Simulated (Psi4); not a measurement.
**[Li2H2S2]+ ((LiSH)2 ring): levels of theory compared**

We compute a comparison of 3 runs (U-wB97X/def2-TZVP, UCAM-B3LYP/def2-TZVP, UM06-2X/def2-TZVP) of [Li2H2S2]+ ((LiSH)2 ring). 

Program for the calculation: Psi4 1.11.

1 further run of the same task is left out (set aside as unsound or not needed).

## Step 1: The structure to begin with

[Li2H2S2]+: 6 atoms, total charge +1, spin state doublet. The shape comes from GFN2-xTB, which is rough for such elements, and wasn't checked as a minimum. That shape belongs to the parent species and isn't relaxed for this state.

Bond lengths: Li1–S2 2.329 Å, S2–Li3 2.329 Å, Li1–S4 2.329 Å, Li3–S4 2.328 Å, S2–H5 1.316 Å, S4–H6 1.316 Å. Angles: Li1–S2–Li3 74.6°, S2–Li1–S4 103.2°, S2–Li3–S4 103.2°, Li1–S4–Li3 74.6°, Li1–S2–H5 116.8°, Li3–S2–H5 116.7°, Li1–S4–H6 116.8°, Li3–S4–H6 116.8°.

## Step 2: Energy and forces at U-wB97X/def2-TZVP (run 1)

h2li2s2.xyz

```xyz
6
H2Li2S2
Li     0.647970    -0.742730    -1.015240
S      1.657250     0.241650     0.838350
Li    -0.629030     0.575350     1.127910
S     -1.581330    -0.932830    -0.368780
H      2.388990     1.313420     0.617290
H     -2.483840    -0.454860    -1.199530
```

job.py

```python
import psi4

psi4.set_memory('1600 MB')
psi4.set_num_threads(1)
psi4.set_output_file('run.log', False)

with open('h2li2s2.xyz') as f:
    atoms = ''.join(f.readlines()[2:])
geom = psi4.geometry('1 2\n' + atoms + 'symmetry c1')

psi4.set_options({
    'reference': 'uks',
    'puream': True,
    'e_convergence': 1e-09,
    'd_convergence': 1e-08,
    'scf_type': 'pk',
    'dft_radial_points': 99,
    'dft_spherical_points': 590,
    'maxiter': 200,
})

e_tot, wfn = psi4.gradient("wb97x/def2-TZVP", molecule=geom, return_wfn=True)
psi4.oeprop(wfn, "MAYER_INDICES", "WIBERG_LOWDIN_INDICES", "MULLIKEN_CHARGES", title="WB97X")
print('gradient / Eh bohr^-1')
print(e_tot.np.round(6))
print(f'energy = {wfn.energy():.10f} Eh')
for k, v in sorted(psi4.core.scalar_variables().items()):
    print(f'{k:45s} {v:18.10f}')
```

The run is started by

```bash
$ python job.py
```

run.log:

```text
[...]
  Running in c1 symmetry.
[...]
  Nuclear repulsion =  101.033650445997665
[...]
  Multiplicity = 2
[...]
  Nalpha       = 20
  Nbeta        = 19
[...]
    Number of basis functions: 114
[...]
   @UKS iter   1:  -812.39998038267049   -3.17169e-01   4.31148e-03 DIIS/ADIIS
[...]
   @UKS iter  13:  -812.47236443972395   -1.03455e-11   7.52527e-09 DIIS
[...]
   @S^2 Observed:                7.658368141E-01
[...]
    Orbital Energies [Eh]
    ---------------------
    Alpha Occupied:
       1A    -89.022471     2A    -89.022398     3A     -8.212289
       4A     -8.212217     5A     -6.175210     6A     -6.175134
       7A     -6.171667     8A     -6.171596     9A     -6.165275
      10A     -6.165205    11A     -2.306276    12A     -2.305927
      13A     -1.035383    14A     -1.030180    15A     -0.712124
      16A     -0.686028    17A     -0.598067    18A     -0.572556
      19A     -0.566499    20A     -0.565751
    Alpha Virtual:
      21A     -0.118822    22A     -0.105938    23A     -0.085106
      24A     -0.053486    25A     -0.046567    26A     -0.036442
[...]
  @UKS Final Energy:  -812.47236443972395
   => Energetics <=
    Nuclear Repulsion Energy =            101.0336504459976652
    One-Electron Energy =               -1315.5557721842883439
    Two-Electron Energy =                 444.0034630887085996
    DFT Exchange-Correlation Energy =     -41.9537057901417967
    Empirical Dispersion Energy =           0.0000000000000000
    VV10 Nonlocal Energy =                  0.0000000000000000
    Total Energy =                       -812.4723644397239468
[...]
 Multipole Moments:
 ------------------------------------------------------------------------------------
     Multipole            Electronic (a.u.)      Nuclear  (a.u.)        Total (a.u.)
 ------------------------------------------------------------------------------------
 L = 1.  Multiply by 2.5417464519 to convert [e a0] to [Debye]
 Dipole X            :          0.0045635           -0.1053364           -0.1007729
 Dipole Y            :         -0.0361356            0.9494870            0.9133514
 Dipole Z            :          0.0209948           -0.6430762           -0.6220814
 Magnitude           :                                                    1.1096626
[...]
  -Total Gradient:
     Atom            X                  Y                   Z
    ------   -----------------  -----------------  -----------------
       1       -0.008528570426     0.009286915259     0.013832901478
       2        0.011975559049     0.013803232492    -0.001344140338
       3        0.008405842628    -0.008192901096    -0.014613892936
       4       -0.013943777534     0.004399686351    -0.010989983355
       5       -0.004869455287    -0.011797823872     0.004354113693
       6        0.006959836671    -0.007490311606     0.008753817833
[...]
  Mulliken Charges: (a.u.)
   Center  Symbol    Alpha    Beta     Spin     Total
       1    LI     1.09733  1.12290 -0.02557  0.77977
       2     S     8.52073  7.98553  0.53520 -0.50625
       3    LI     1.09738  1.12296 -0.02558  0.77966
       4     S     8.52082  7.98525  0.53557 -0.50607
       5     H     0.38188  0.39169 -0.00980  0.22643
       6     H     0.38186  0.39167 -0.00981  0.22647
   Total alpha = 20.00000, Total beta = 19.00000, Total charge =  1.00000
  Mayer Bond Indices:
[...]
```

On the terminal:

```text
gradient / Eh bohr^-1
[[-0.008529  0.009287  0.013833]
 [ 0.011976  0.013803 -0.001344]
 [ 0.008406 -0.008193 -0.014614]
 [-0.013944  0.0044   -0.01099 ]
 [-0.004869 -0.011798  0.004354]
 [ 0.00696  -0.00749   0.008754]]
energy = -812.4723644397 Eh
CURRENT ENERGY                                   -812.4723644397
CURRENT REFERENCE ENERGY                         -812.4723644397
DD SOLVATION ENERGY                                 0.0000000000
DFT FUNCTIONAL TOTAL ENERGY                      -812.4723644397
DFT TOTAL ENERGY                                 -812.4723644397
DFT VV10 ENERGY                                     0.0000000000
DFT XC ENERGY                                     -41.9537057901
GRID ELECTRONS ALPHA                               19.9999996785
GRID ELECTRONS BETA                                18.9999997633
GRID ELECTRONS TOTAL                               38.9999994418
NUCLEAR REPULSION ENERGY                          101.0336504460
ONE-ELECTRON ENERGY                             -1315.5557721843
PCM POLARIZATION ENERGY                             0.0000000000
PE ENERGY                                           0.0000000000
SCF ITERATION ENERGY                             -812.4723644397
SCF ITERATIONS                                     13.0000000000
SCF TOTAL ENERGY                                 -812.4723644397
TWO-ELECTRON ENERGY                               444.0034630887
XC GRID RADIAL POINTS                              99.0000000000
XC GRID SPHERICAL POINTS                          590.0000000000
XC GRID TOTAL POINTS                           334163.0000000000
```

Run time: 31 s. Hardware: 1 thread of Intel Xeon 6975P-C (Granite Rapids), shared host; peak memory 0.82 GiB.

## Step 3: A single-point energy at UCAM-B3LYP/def2-TZVP (run 2)

h2li2s2.py

```python
import psi4

psi4.set_memory('1600 MB')
psi4.set_num_threads(1)
psi4.set_output_file('h2li2s2.out', False)

mol = psi4.geometry("""
1 2
Li     0.647970    -0.742730    -1.015240
S      1.657250     0.241650     0.838350
Li    -0.629030     0.575350     1.127910
S     -1.581330    -0.932830    -0.368780
H      2.388990     1.313420     0.617290
H     -2.483840    -0.454860    -1.199530
units angstrom
symmetry c1
""")

psi4.set_options({
    'basis': 'def2-TZVP',
    'reference': 'uks',
    'puream': True,
    'e_convergence': 1e-09,
    'd_convergence': 1e-08,
    'scf_type': 'pk',
    'dft_radial_points': 99,
    'dft_spherical_points': 590,
    'maxiter': 200,
})

e, wfn = psi4.energy("cam-b3lyp", return_wfn=True)
psi4.oeprop(wfn, "WIBERG_LOWDIN_INDICES", "LOWDIN_CHARGES", "QUADRUPOLE")
print('E =', round(e, 9))
```

The run is started by

```bash
$ python h2li2s2.py
```

h2li2s2.out:

```text
[...]
  Running in c1 symmetry.
[...]
  Nuclear repulsion =  101.033650445997665
[...]
  Multiplicity = 2
[...]
  Nalpha       = 20
  Nbeta        = 19
[...]
    Number of basis functions: 114
[...]
   @UKS iter   1:  -812.40027530146904   -2.16549e-01   4.67421e-03 DIIS/ADIIS
[...]
   @UKS iter  13:  -812.48301092016629   -9.66338e-12   6.05633e-09 DIIS
[...]
   @S^2 Observed:                7.633178009E-01
[...]
    Orbital Energies [Eh]
    ---------------------
    Alpha Occupied:
       1A    -89.113578     2A    -89.113535     3A     -8.193276
       4A     -8.193233     5A     -6.158754     6A     -6.158708
       7A     -6.154507     8A     -6.154465     9A     -6.148590
      10A     -6.148548    11A     -2.275938    12A     -2.275588
      13A     -0.989283    14A     -0.984373    15A     -0.671683
      16A     -0.646882    17A     -0.558662    18A     -0.534165
      19A     -0.526962    20A     -0.526822
    Alpha Virtual:
      21A     -0.158958    22A     -0.146637    23A     -0.129250
      24A     -0.095947    25A     -0.089483    26A     -0.080199
[...]
  @UKS Final Energy:  -812.48301092016629
   => Energetics <=
    Nuclear Repulsion Energy =            101.0336504459976652
    One-Electron Energy =               -1315.4940312189933138
    Two-Electron Energy =                 444.2843761037993318
    DFT Exchange-Correlation Energy =     -42.3070062509699625
    Empirical Dispersion Energy =           0.0000000000000000
    VV10 Nonlocal Energy =                  0.0000000000000000
    Total Energy =                       -812.4830109201662935
[...]
 Multipole Moments:
 ------------------------------------------------------------------------------------
     Multipole            Electronic (a.u.)      Nuclear  (a.u.)        Total (a.u.)
 ------------------------------------------------------------------------------------
 L = 1.  Multiply by 2.5417464519 to convert [e a0] to [Debye]
 Dipole X            :          0.0072178           -0.1053364           -0.0981186
 Dipole Y            :         -0.0568805            0.9494870            0.8926065
 Dipole Z            :          0.0353177           -0.6430762           -0.6077585
 Magnitude           :                                                    1.0843173
 L = 2.  Multiply by 1.3450342976 to convert [e a0^2] to [Debye ang]
 Quadrupole XX       :       -366.7268887          350.8290607          -15.8978279
 Quadrupole XY       :       -114.9838029          114.4938035           -0.4899994
[...]
```

On the terminal:

```text
E = -812.48301092
```

It took 23 s on 1 thread of Intel Xeon 6975P-C (Granite Rapids), shared host; peak memory 0.82 GiB.

## Step 4: Energy and forces at UM06-2X/def2-TZVP (run 3)

job.py

```python
import psi4

psi4.set_memory('1600 MB')
psi4.set_num_threads(1)
psi4.set_output_file('psi4.out', False)

m = psi4.geometry("""
1 2
Li     0.647970    -0.742730    -1.015240
S      1.657250     0.241650     0.838350
Li    -0.629030     0.575350     1.127910
S     -1.581330    -0.932830    -0.368780
H      2.388990     1.313420     0.617290
H     -2.483840    -0.454860    -1.199530
symmetry c1
""")

options = {'basis': 'def2-TZVP', 'reference': 'uks', 'puream': True, 'e_convergence': 1e-09, 'd_convergence': 1e-08, 'scf_type': 'pk', 'dft_radial_points': 99, 'dft_spherical_points': 590, 'maxiter': 200}
psi4.set_options(options)

result, w = psi4.gradient("M06-2X", molecule=m, return_wfn=True)
psi4.oeprop(w, "LOWDIN_CHARGES", "MAYER_INDICES", "WIBERG_LOWDIN_INDICES")
print('gradient / Eh bohr^-1')
print(result.np.round(6))
print(f'energy = {w.energy():.10f} Eh')
for k, v in sorted(psi4.core.scalar_variables().items()):
    print(f'{k:45s} {v:18.10f}')
```

The run is started by

```bash
$ python job.py
```

psi4.out:

```text
[...]
  Running in c1 symmetry.
[...]
  Nuclear repulsion =  101.033650445997665
[...]
  Multiplicity = 2
[...]
  Nalpha       = 20
  Nbeta        = 19
[...]
    Number of basis functions: 114
[...]
   @UKS iter   1:  -812.37554968368613   -1.79953e-01   4.16796e-03 ADIIS/DIIS
[...]
   @UKS iter  13:  -812.44666341528864   -1.43245e-11   8.14613e-09 DIIS
[...]
   @S^2 Observed:                7.616489000E-01
[...]
    Orbital Energies [Eh]
    ---------------------
    Alpha Occupied:
       1A    -90.088188     2A    -90.088148     3A     -8.446563
       4A     -8.446525     5A     -6.371028     6A     -6.370986
       7A     -6.365041     8A     -6.365003     9A     -6.361666
      10A     -6.361628    11A     -2.364828    12A     -2.364516
      13A     -0.993181    14A     -0.988280    15A     -0.667479
      16A     -0.643490    17A     -0.549138    18A     -0.524560
      19A     -0.523015    20A     -0.522766
    Alpha Virtual:
      21A     -0.174252    22A     -0.156879    23A     -0.147779
      24A     -0.110051    25A     -0.106309    26A     -0.085844
[...]
  @UKS Final Energy:  -812.44666341528864
   => Energetics <=
    Nuclear Repulsion Energy =            101.0336504459976652
    One-Electron Energy =               -1315.5195120471103110
    Two-Electron Energy =                 428.4478007430232651
    DFT Exchange-Correlation Energy =     -26.4086025571993197
    Empirical Dispersion Energy =           0.0000000000000000
    VV10 Nonlocal Energy =                  0.0000000000000000
    Total Energy =                       -812.4466634152887536
[...]
 Multipole Moments:
 ------------------------------------------------------------------------------------
     Multipole            Electronic (a.u.)      Nuclear  (a.u.)        Total (a.u.)
 ------------------------------------------------------------------------------------
 L = 1.  Multiply by 2.5417464519 to convert [e a0] to [Debye]
 Dipole X            :          0.0070266           -0.1053364           -0.0983098
 Dipole Y            :         -0.0546606            0.9494870            0.8948264
 Dipole Z            :          0.0338352           -0.6430762           -0.6092410
 Magnitude           :                                                    1.0869930
[...]
  -Total Gradient:
     Atom            X                  Y                   Z
    ------   -----------------  -----------------  -----------------
       1       -0.007171206782     0.007964376448     0.011489970519
       2        0.013285282070     0.014378758149    -0.000916968264
       3        0.007037360670    -0.006701726108    -0.012381609968
       4       -0.015281062288     0.004014558498    -0.011549804797
       5       -0.005040517708    -0.012042188432     0.004403268272
       6        0.007168110365    -0.007597533399     0.008944341162
[...]
```

The script printed:

```text
gradient / Eh bohr^-1
[[-0.007171  0.007964  0.01149 ]
 [ 0.013285  0.014379 -0.000917]
 [ 0.007037 -0.006702 -0.012382]
 [-0.015281  0.004015 -0.01155 ]
 [-0.005041 -0.012042  0.004403]
 [ 0.007168 -0.007598  0.008944]]
energy = -812.4466634153 Eh
CURRENT ENERGY                                   -812.4466634153
CURRENT REFERENCE ENERGY                         -812.4466634153
DD SOLVATION ENERGY                                 0.0000000000
DFT FUNCTIONAL TOTAL ENERGY                      -812.4466634153
DFT TOTAL ENERGY                                 -812.4466634153
DFT VV10 ENERGY                                     0.0000000000
DFT XC ENERGY                                     -26.4086025572
GRID ELECTRONS ALPHA                               19.9999997093
GRID ELECTRONS BETA                                18.9999997422
GRID ELECTRONS TOTAL                               38.9999994515
NUCLEAR REPULSION ENERGY                          101.0336504460
ONE-ELECTRON ENERGY                             -1315.5195120471
PCM POLARIZATION ENERGY                             0.0000000000
PE ENERGY                                           0.0000000000
SCF ITERATION ENERGY                             -812.4466634153
SCF ITERATIONS                                     13.0000000000
SCF TOTAL ENERGY                                 -812.4466634153
TWO-ELECTRON ENERGY                               428.4478007430
XC GRID RADIAL POINTS                              99.0000000000
XC GRID SPHERICAL POINTS                          590.0000000000
XC GRID TOTAL POINTS                           334163.0000000000
```

Run time: 37 s. Hardware: 1 thread of Intel Xeon 6975P-C (Granite Rapids), shared host; peak memory 0.68 GiB.

## Step 5: All runs side by side

```csv
run,level,task,energy (Eh),HOMO energy (eV),LUMO energy (eV),⟨S²⟩,wall time
1,U-wB97X/def2-TZVP,gradient,-812.472364,-13.69,-8.72,0.766,31 s
2,UCAM-B3LYP/def2-TZVP,energy,-812.483011,-13.01,-9.49,0.763,23 s
3,UM06-2X/def2-TZVP,gradient,-812.446663,-12.94,-9.84,0.762,37 s
```

## Step 6: Outcome

```
                                 quantity          value
                      run 3: total energy  -812.44666 Eh
run 3: HOMO energy (highest over α and β)      -12.94 eV
 run 3: LUMO energy (lowest over α and β)       -9.84 eV
                              run 3: ⟨S²⟩          0.762
          run 3: largest force on an atom     1.008 eV/Å
```

What this shows: Totals of different functionals can't be ranked against each other. All runs together took 90 s, the longest 37 s.
